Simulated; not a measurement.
Run this with the program's Python interface and show what comes out.

Contents of `ch7b2p.xyz`:
```text
11

B    -1.48480    0.87850   -0.63590
C    -0.92460   -0.23980    0.34340
B     0.51090   -0.72660   -0.13550
P     2.03470    0.45720   -0.03640
H    -1.67090    0.63200   -1.77670
H    -1.73100    1.95770   -0.22300
H    -0.85160    0.16570    1.37380
H    -1.62410   -1.10110    0.34200
H     0.66700   -1.84930   -0.46930
H     2.07200    0.43990    1.41560
H     3.00230   -0.61420   -0.19800
```

Script `methods_ch7b2p.py`:
```python
"""CH7B2P at several levels of theory."""

from pathlib import Path

import dft
import numpy as np

system = dft.Crystal.molecule_from_extxyz("ch7b2p.xyz")

job = system.calculation().basis(gaussian="cc-pVDZ")

print("functional    E (Ha)        dipole (D)   HOMO (eV)  LUMO (eV)")
for name in ["b3lyp", "hf", "hse06", "r2scan", "lc_wpbe"]:
    summary = job.functional(name).forces().orbitals().run(threads=1, runs_dir="runs").report
    lines = Path(summary["orbitals_path"]).read_text().splitlines()
    field_of = lambda key: [line.split("=")[1].strip() for line in lines if line.startswith(key)]
    orbitals = [(27.211386 * float(e), s, float(n)) for e, s, n in zip(field_of("Ene="), field_of("Spin="), field_of("Occup="))]
    homo = max(e for e, _, n in orbitals if n > 0.5)
    lumo = min(e for e, _, n in orbitals if n < 0.5)
    dipole = 4.803205 * np.linalg.norm(summary["charge_distribution"]["dipole_moment_e_ang"])
    print(f"{name:10s} {summary['free_energy_ev'] / 27.211386246:14.6f} {dipole:9.3f} {homo:11.3f} {lumo:10.3f}")
```

```console
$ python methods_ch7b2p.py
functional    E (Ha)        dipole (D)   HOMO (eV)  LUMO (eV)
b3lyp         -433.356965     1.161      -7.157     -2.044
hf            -432.021975     1.255      -9.972      1.764
hse06         -433.056162     1.259      -6.999     -2.264
r2scan        -433.234569     1.284      -6.524     -2.519
lc_wpbe       -433.151540     1.339     -10.036      0.417
```

Total energies depend on the basis set; only differences at equal settings carry meaning. The geometry is a force-field or estimated start, not a minimum of this method, and the basis set is short of its limit. A lower total doesn't mark the better method: functionals have no common bound, and MP2 and coupled cluster aren't variational. b3lyp holds the VWN-RPA fit, as in Gaussian; the form of ORCA and Turbomole is b3lyp5. Levels such as HOMO and LUMO are orbital energies: with these approximate functionals they aren't the ionisation energy and electron affinity, and their gap isn't the fundamental gap. For Al to Cl the sets with a tight d function, cc-pV(X+d)Z, are usual. hse06 follows the composition of plane-wave codes, whose totals differ by tens of mHa, up to about 0.1 Ha, from the form usual in Gaussian-basis programs (wpbeh). Finished in 17 s on 1 thread of Arm Neoverse V2 (shared host), peak memory 0.25 GiB.
